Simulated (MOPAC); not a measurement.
# Si2NH5F (SMILES F[SiH2]N[SiH2]) at PM7

What is the adiabatic ionisation energy of Si2NH5F at PM7? 

The calculation is run with MOPAC 23.2.5.

16 further runs of the same task are left out: 16 set aside as unsound or not needed.

## 1. The structure to begin with

Si2NH5F has 9 atoms, charge 0, and is taken as a doublet. SMILES: `F[SiH2]N[SiH2]`. All atoms were displaced at random from a relaxed shape. The run starts from this shape.

Bond lengths: F1–Si2 1.588 Å, Si2–N3 1.717 Å, N3–Si4 1.742 Å, Si2–H5 1.474 Å, Si2–H6 1.487 Å, N3–H7 0.989 Å, Si4–H8 1.492 Å, Si4–H9 1.487 Å. Some angles: F1–Si2–N3 112.7°, Si2–N3–Si4 127.2°, F1–Si2–H5 106.8°, F1–Si2–H6 106.5°, N3–Si2–H5 107.9°, N3–Si2–H6 108.8°, Si2–N3–H7 116.5°, Si4–N3–H7 115.3°, N3–Si4–H8 107.4°, N3–Si4–H9 108.1°.

## 2. A structure relaxation at PM7

File fh5nsi2.mop:

```
PM7 PRECISE GNORM=0.05 CYCLES=300 MULLIK DISP EF DOUBLET AUX(PRECISION=6) T=10M THREADS=1
FH5NSi2 charge 0

F     -1.764604     1.214168    -1.164578
Si    -0.283654     1.129498    -0.598515
N      0.259914    -0.487960    -0.407541
Si     0.025725    -1.520571     0.976081
H      0.589678     1.787519    -1.586964
H     -0.302328     1.787949     0.734218
H      0.599950    -0.938591    -1.219219
H     -0.236776    -0.638971     2.150873
H      1.259907    -2.328135     1.163047
```

Started as:

```console
mopac fh5nsi2.mop
```

fh5nsi2.out:

```text
MOPAC v23.2.5
PM7 CALCULATION RESULTS

 *  PM7        - The PM7 Hamiltonian to be used
 *  DOUBLET    - SPIN STATE DEFINED AS A DOUBLET
 *  PRECISE    - TIGHTER CRITERIA TO BE USED
 *  EF         - USE EF ROUTINE FOR MINIMUM SEARCH
 *  THREADS=1  - MULTI-THREADING NOT USED
 *  CYCLES=    - DO A MAXIMUM OF 300 STEPS
 *  GNORM      - EXIT WHEN GRADIENT NORM DROPS BELOW 0.050
 *  AUX        - OUTPUT AUXILIARY INFORMATION
 *  DISP       - PRINT DISPERSION AND HYDROGEN BOND ENERGIES
 *  MULLIK     - THE MULLIKEN ANALYSIS TO BE PERFORMED
PM7 PRECISE GNORM=0.05 CYCLES=300 MULLIK DISP EF DOUBLET AUX(PRECISION=6) T=10M THREADS=1
 FH5NSi2 charge 0

   ATOM   CHEMICAL          X               Y               Z
  NUMBER   SYMBOL      (ANGSTROMS)     (ANGSTROMS)     (ANGSTROMS)

     1       F         -1.76460400  *   1.21416800  *  -1.16457800  *
     2      Si         -0.28365400  *   1.12949800  *  -0.59851500  *
     3       N          0.25991400  *  -0.48796000  *  -0.40754100  *
     4      Si          0.02572500  *  -1.52057100  *   0.97608100  *
     5       H          0.58967800  *   1.78751900  *  -1.58696400  *
     6       H         -0.30232800  *   1.78794900  *   0.73421800  *
     7       H          0.59995000  *  -0.93859100  *  -1.21921900  *
     8       H         -0.23677600  *  -0.63897100  *   2.15087300  *
     9       H          1.25990700  *  -2.32813500  *   1.16304700  *

          CARTESIAN COORDINATES

    NO.       ATOM           X           Y           Z

     1         F         -1.7646      1.2142     -1.1646
     2        Si         -0.2837      1.1295     -0.5985
     3         N          0.2599     -0.4880     -0.4075
     4        Si          0.0257     -1.5206      0.9761
     5         H          0.5897      1.7875     -1.5870
     6         H         -0.3023      1.7879      0.7342
     7         H          0.5999     -0.9386     -1.2192
     8         H         -0.2368     -0.6390      2.1509
     9         H          1.2599     -2.3281      1.1630

           Empirical Formula: H5 N F Si2  =     9 atoms

      MOLECULAR POINT GROUP   :   C1

 DOUBLET STATE CALCULATION

          UHF CALCULATION, NO. OF ALPHA ELECTRONS =   13
                           NO. OF BETA  ELECTRONS =   12

          Geometry optimization using EF

          DIAGONAL MATRIX USED AS START HESSIAN

 CYCLE:     1 TIME:   0.016 TIME LEFT: 10.00M  GRAD.:    90.287 HEAT: -97.46332
 CYCLE:     2 TIME:   0.008 TIME LEFT: 10.00M  GRAD.:    91.377 HEAT: -98.38423
 CYCLE:     3 TIME:   0.008 TIME LEFT: 10.00M  GRAD.:    50.761 HEAT: -103.0094
 CYCLE:     4 TIME:   0.016 TIME LEFT: 10.00M  GRAD.:    72.836 HEAT: -103.2185
 CYCLE:     5 TIME:   0.008 TIME LEFT: 10.00M  GRAD.:    41.107 HEAT: -105.8557
 CYCLE:     6 TIME:   0.008 TIME LEFT: 10.00M  GRAD.:    58.434 HEAT: -106.7427
 CYCLE:     7 TIME:   0.008 TIME LEFT: 10.00M  GRAD.:    25.231 HEAT: -108.7012
 CYCLE:     8 TIME:   0.008 TIME LEFT: 10.00M  GRAD.:    20.867 HEAT: -109.5749
 CYCLE:     9 TIME:   0.008 TIME LEFT: 10.00M  GRAD.:    15.556 HEAT: -109.9147
 CYCLE:    10 TIME:   0.008 TIME LEFT: 10.00M  GRAD.:    11.514 HEAT: -110.1148
 CYCLE:    11 TIME:   0.008 TIME LEFT: 10.00M  GRAD.:    10.354 HEAT: -110.3168
 CYCLE:    12 TIME:   0.008 TIME LEFT: 10.00M  GRAD.:    16.900 HEAT: -110.5773
 CYCLE:    13 TIME:   0.008 TIME LEFT: 10.00M  GRAD.:    18.277 HEAT: -110.6376
 CYCLE:    14 TIME:   0.008 TIME LEFT: 10.00M  GRAD.:     5.541 HEAT: -110.8313
 CYCLE:    15 TIME:   0.008 TIME LEFT: 10.00M  GRAD.:     4.061 HEAT: -110.8797
 CYCLE:    16 TIME:   0.008 TIME LEFT: 10.00M  GRAD.:     4.559 HEAT: -110.9406
 CYCLE:    17 TIME:   0.004 TIME LEFT: 10.00M  GRAD.:     4.579 HEAT: -110.9759
 CYCLE:    18 TIME:   0.008 TIME LEFT: 10.00M  GRAD.:     3.053 HEAT: -111.0131
 CYCLE:    19 TIME:   0.008 TIME LEFT: 10.00M  GRAD.:     2.792 HEAT: -111.0379
 CYCLE:    20 TIME:   0.008 TIME LEFT: 10.00M  GRAD.:     3.302 HEAT: -111.0596
 CYCLE:    21 TIME:   0.008 TIME LEFT: 10.00M  GRAD.:     3.407 HEAT: -111.0784
 CYCLE:    22 TIME:   0.008 TIME LEFT: 10.00M  GRAD.:     3.066 HEAT: -111.0983
 CYCLE:    23 TIME:   0.004 TIME LEFT: 10.00M  GRAD.:     3.633 HEAT: -111.1213
 CYCLE:    24 TIME:   0.008 TIME LEFT: 10.00M  GRAD.:     4.336 HEAT: -111.1541
 CYCLE:    25 TIME:   0.008 TIME LEFT: 10.00M  GRAD.:     4.732 HEAT: -111.1925
 CYCLE:    26 TIME:   0.008 TIME LEFT: 10.00M  GRAD.:     5.014 HEAT: -111.2416
 CYCLE:    27 TIME:   0.008 TIME LEFT: 10.00M  GRAD.:     4.687 HEAT: -111.2728
 CYCLE:    28 TIME:   0.008 TIME LEFT: 10.00M  GRAD.:     6.052 HEAT: -111.3603
 CYCLE:    29 TIME:   0.008 TIME LEFT: 10.00M  GRAD.:     4.837 HEAT: -111.3948
 CYCLE:    30 TIME:   0.008 TIME LEFT: 10.00M  GRAD.:     5.090 HEAT: -111.4465
 CYCLE:    31 TIME:   0.008 TIME LEFT: 10.00M  GRAD.:     3.798 HEAT: -111.4722
 CYCLE:    32 TIME:   0.004 TIME LEFT: 10.00M  GRAD.:     1.421 HEAT: -111.4785
 CYCLE:    33 TIME:   0.012 TIME LEFT: 10.00M  GRAD.:     1.144 HEAT: -111.4858
 CYCLE:    34 TIME:   0.008 TIME LEFT: 10.00M  GRAD.:     1.190 HEAT: -111.4931
 CYCLE:    35 TIME:   0.008 TIME LEFT: 10.00M  GRAD.:     0.968 HEAT: -111.4953
 CYCLE:    36 TIME:   0.004 TIME LEFT: 10.00M  GRAD.:     0.877 HEAT: -111.4973
 CYCLE:    37 TIME:   0.008 TIME LEFT: 10.00M  GRAD.:     0.990 HEAT: -111.4987
 CYCLE:    38 TIME:   0.008 TIME LEFT:  9.99M  GRAD.:     1.036 HEAT: -111.5007
 CYCLE:    39 TIME:   0.008 TIME LEFT:  9.99M  GRAD.:     0.841 HEAT: -111.5029
 CYCLE:    40 TIME:   0.004 TIME LEFT:  9.99M  GRAD.:     0.540 HEAT: -111.5038
 CYCLE:    41 TIME:   0.008 TIME LEFT:  9.99M  GRAD.:     0.499 HEAT: -111.5045
 CYCLE:    42 TIME:   0.008 TIME LEFT:  9.99M  GRAD.:     0.324 HEAT: -111.5047
 CYCLE:    43 TIME:   0.008 TIME LEFT:  9.99M  GRAD.:     0.248 HEAT: -111.5049
 CYCLE:    44 TIME:   0.004 TIME LEFT:  9.99M  GRAD.:     0.169 HEAT: -111.5050
 CYCLE:    45 TIME:   0.008 TIME LEFT:  9.99M  GRAD.:     0.138 HEAT: -111.5050
 CYCLE:    46 TIME:   0.008 TIME LEFT:  9.99M  GRAD.:     0.128 HEAT: -111.5051
 CYCLE:    47 TIME:   0.004 TIME LEFT:  9.99M  GRAD.:     0.126 HEAT: -111.5051
 CYCLE:    48 TIME:   0.008 TIME LEFT:  9.99M  GRAD.:     0.093 HEAT: -111.5051
 CYCLE:    49 TIME:   0.004 TIME LEFT:  9.99M  GRAD.:     0.111 HEAT: -111.5052
 CYCLE:    50 TIME:   0.008 TIME LEFT:  9.99M  GRAD.:     0.168 HEAT: -111.5052
 CYCLE:    51 TIME:   0.008 TIME LEFT:  9.99M  GRAD.:     0.297 HEAT: -111.5053
 CYCLE:    52 TIME:   0.008 TIME LEFT:  9.99M  GRAD.:     0.482 HEAT: -111.5055
 CYCLE:    53 TIME:   0.008 TIME LEFT:  9.99M  GRAD.:     0.410 HEAT: -111.5061
 CYCLE:    54 TIME:   0.008 TIME LEFT:  9.99M  GRAD.:     0.932 HEAT: -111.5050
 CYCLE:    55 TIME:   0.008 TIME LEFT:  9.99M  GRAD.:     0.104 HEAT: -111.5065
 CYCLE:    56 TIME:   0.008 TIME LEFT:  9.99M  GRAD.:     0.089 HEAT: -111.5065
 CYCLE:    57 TIME:   0.008 TIME LEFT:  9.99M  GRAD.:     0.151 HEAT: -111.5064
 CYCLE:    58 TIME:   0.008 TIME LEFT:  9.99M  GRAD.:     0.029 HEAT: -111.5066

     GRADIENT =  0.02899 IS LESS THAN CUTOFF =  0.05000

 -------------------------------------------------------------------------------
 PM7 PRECISE GNORM=0.05 CYCLES=300 MULLIK DISP EF DOUBLET AUX(PRECISION=6) T=10M THREADS=1
 FH5NSi2 charge 0

     GEOMETRY OPTIMISED USING EIGENVECTOR FOLLOWING (EF).
     SCF FIELD WAS ACHIEVED

                              PM7 CALCULATION

          FINAL HEAT OF FORMATION =       -111.50655 KCAL/MOL =    -466.54341 KJ/MOL

          TOTAL ENERGY            =     -21329.79399 KCAL/MOL = ELECTRONIC ENERGY + CORE-CORE REPULSION
          ENERGY OF ATOMS         =      21218.44861 KCAL/MOL
                              SUM =       -111.34538 KCAL/MOL
          DISPERSION ENERGY       =         -0.16117 KCAL/MOL
                              SUM =       -111.50655 KCAL/MOL = FINAL HEAT OF FORMATION

          TOTAL ENERGY            =       -924.94741 EV
          ELECTRONIC ENERGY       =      -2291.99505 EV
          CORE-CORE REPULSION     =       1367.04764 EV
          COSMO AREA              =        134.47 SQUARE ANGSTROMS
          COSMO VOLUME            =        128.74 CUBIC ANGSTROMS

          GRADIENT NORM           =          0.02899          =       0.00966 PER ATOM
          IONIZATION POTENTIAL    =          8.595731 EV
          ALPHA SOMO LUMO (EV)    =         -8.596  0.313
          BETA  SOMO LUMO (EV)    =        -10.611 -0.842
          NO. OF ALPHA ELECTRONS  =         13
          NO. OF BETA  ELECTRONS  =         12
          MOLECULAR WEIGHT        =         94.2156         POINT GROUP:  C1

          MOLECULAR DIMENSIONS (Angstroms)

            Atom       Atom       Distance
            H     9    H     5     5.31970
            H     7    H     8     3.22823
            F     1    H     6     2.12872

          SCF CALCULATIONS        =         60

          WALL-CLOCK TIME         =      0.453 SECONDS
          COMPUTATION TIME        =      0.452 SECONDS

   ATOM   CHEMICAL          X               Y               Z
  NUMBER   SYMBOL      (ANGSTROMS)     (ANGSTROMS)     (ANGSTROMS)

     1       F         -1.79064026  *   1.10195044  *  -1.14096887  *
     2      Si         -0.29692977  *   1.20397627  *  -0.63824595  *
     3       N          0.35380214  *  -0.42066976  *  -0.35257005  *
     4      Si          0.14029665  *  -1.46493525  *   1.03843854  *
     5       H          0.49515273  *   1.84241804  *  -1.69045216  *
     6       H         -0.27617753  *   2.01667476  *   0.57900600  *
     7       H          0.73843881  *  -0.88807091  *  -1.20209385  *
     8       H         -0.42509635  *  -0.93784339  *   2.24893958  *
     9       H          0.60643369  *  -2.81389351  *   0.87968981  *

                             CARTESIAN COORDINATES

   1    F       -1.790640262     1.101950441    -1.140968875
   2   Si       -0.296929770     1.203976269    -0.638245955
   3    N        0.353802136    -0.420669761    -0.352570049
   4   Si        0.140296649    -1.464935246     1.038438539
   5    H        0.495152731     1.842418036    -1.690452159
   6    H       -0.276177531     2.016674757     0.579006001
   7    H        0.738438811    -0.888070905    -1.202093851
   8    H       -0.425096346    -0.937843394     2.248939578
   9    H        0.606433688    -2.813893512     0.879689810

           Empirical Formula: H5 N F Si2  =     9 atoms

      MOLECULAR POINT GROUP   :   C1

          ALPHA EIGENVALUES
 -40.11759 -35.81335 -17.83603 -17.00207 -16.16499 -15.86606 -15.55779 -14.93286
 -13.60840 -12.73488 -12.58204 -11.63635  -8.59573   0.31330   1.02545   2.12569
   2.53744   3.40043   5.29290   6.71041   7.08081  20.51414  21.04819  21.25824
  21.67117  22.28209  22.57445  22.68750  23.19242  23.74039  23.93452

           BETA EIGENVALUES
 -40.10631 -35.52189 -17.80586 -16.82507 -16.07337 -15.83273 -15.49784 -14.90237
 -13.57271 -12.74466 -12.56659 -10.61109  -0.84232   0.38911   1.15114   2.13521
   2.58662   3.36458   5.41447   6.89468   7.42030  20.75440  21.22489  21.56207
  21.74002  22.30904  22.65739  22.72004  23.21704  23.76048  23.94658

              NET ATOMIC CHARGES AND DIPOLE CONTRIBUTIONS

  ATOM NO.   TYPE          CHARGE      No. of ELECS.   s-Pop       p-Pop       d-Pop
    1          F          -0.357577        7.3576     1.92232     5.43526
    2         Si           0.385470        3.6145     0.87471     2.49010     0.24971
    3          N          -0.721634        5.7216     1.55252     4.16911
    4         Si           0.103080        3.8969     0.86970     2.87987     0.14735
    5          H           0.089929        0.9101     0.91007
    6          H           0.094091        0.9059     0.90591
    7          H           0.306212        0.6938     0.69379
    8          H           0.051773        0.9482     0.94823
    9          H           0.048656        0.9513     0.95134
 DIPOLE           X         Y         Z       TOTAL
 POINT-CHG.     2.580     0.580     1.042     2.842
 HYBRID        -0.809    -0.606    -1.188     1.560
 SUM            1.771    -0.026    -0.146     1.777

          ATOMIC ORBITAL ELECTRON POPULATIONS

     Atom    s        px        py        pz      x^2-y^2     xz        z^2       yz        xy
    1  F   1.92232   1.59449   1.93145   1.90932
    2 Si   0.87471   0.65407   0.76693   1.06910   0.05858   0.04880   0.03079   0.05140   0.06015
    3  N   1.55252   1.61052   1.28005   1.27854
    4 Si   0.86970   1.11651   0.91828   0.84509   0.02058   0.02737   0.04167   0.03689   0.02083
    5  H   0.91007
    6  H   0.90591
    7  H   0.69379
    8  H   0.94823
    9  H   0.95134

                    (SZ)    =    0.500000
                    (S**2)  =    0.751452

          ATOMIC ORBITAL SPIN POPULATIONS

    Atom   Total    s     px     py     pz   x^2-y^2  xz     z^2    yz     xy
         Atomic
    1  F  0.0039  0.000  0.004 -0.000  0.000
    2 Si -0.0023 -0.000  0.001 -0.004 -0.000  0.001  0.000  0.000  0.000  0.000
    3  N  0.1381  0.006  0.100  0.018  0.014
    4 Si  0.8981  0.027  0.720  0.071  0.080 -0.001  0.000  0.000  0.000 -0.000
    5  H  0.0007  0.001
    6  H  0.0015  0.001
    7  H -0.0053 -0.005
    8  H -0.0174 -0.017
    9  H -0.0172 -0.017

           MULLIKEN POPULATION ANALYSIS

        MULLIKEN POPULATIONS AND CHARGES

      NO.  ATOM   POPULATION      CHARGE
        1    F     7.441428     -0.441428
        2   Si     3.243217      0.756783
        3    N     6.233942     -1.233942
        4   Si     3.544817      0.455183
        5    H     0.935463      0.064537
        6    H     0.929149      0.070851
        7    H     0.682909      0.317091
        8    H     0.991762      0.008238
        9    H     0.997313      0.002687

          Chemical-Potential Equalization

          Energy                    =                  NaN   kcal/mol
          Pot(1)                    =                  NaN   eV
          Dipole correction(1)      =                  NaN   au

 *                    *
 * JOB ENDED NORMALLY *
 *                    *

 TOTAL JOB TIME:             0.45 SECONDS

 == MOPAC DONE ==
```

It took 0.49 s on 1 thread of Arm Neoverse N1, shared host.

The path in brief:

```
step  energy from the first frame kept (eV)  largest force (eV/Å)
   0                                 0.0000                2.4294
   3                                -0.2496                2.1154
   6                                -0.4873                0.7576
   9                                -0.5486                0.3559
  12                                -0.5713                0.5227
  15                                -0.5844                0.0856
  18                                -0.5886                0.0549
  21                                -0.5913                0.0735
  24                                -0.5954                0.0982
  27                                -0.6026                0.1177
  30                                -0.6075                0.1031
  33                                -0.6084                0.0257
  36                                -0.6086                0.0278
  39                                -0.6089                0.0141
  42                                -0.6089                0.0055
  45                                -0.6089                0.0025
  48                                -0.6089                0.0022
  51                                -0.6089                0.0121
  54                                -0.6090                0.0024
  57                                -0.6090                0.0007
```

After the run. Bond lengths: F1–Si2 1.579 Å, Si2–N3 1.773 Å, N3–Si4 1.752 Å, Si2–H5 1.464 Å, Si2–H6 1.464 Å, N3–H7 1.043 Å, Si4–H8 1.436 Å, Si4–H9 1.436 Å. Some angles: F1–Si2–N3 109.8°, Si2–N3–Si4 129.0°, F1–Si2–H5 108.1°, F1–Si2–H6 108.3°, N3–Si2–H5 108.5°, N3–Si2–H6 111.7°, Si2–N3–H7 114.5°, Si4–N3–H7 115.1°, N3–Si4–H8 119.9°, N3–Si4–H9 115.6°.

[end of part 1 of 2]
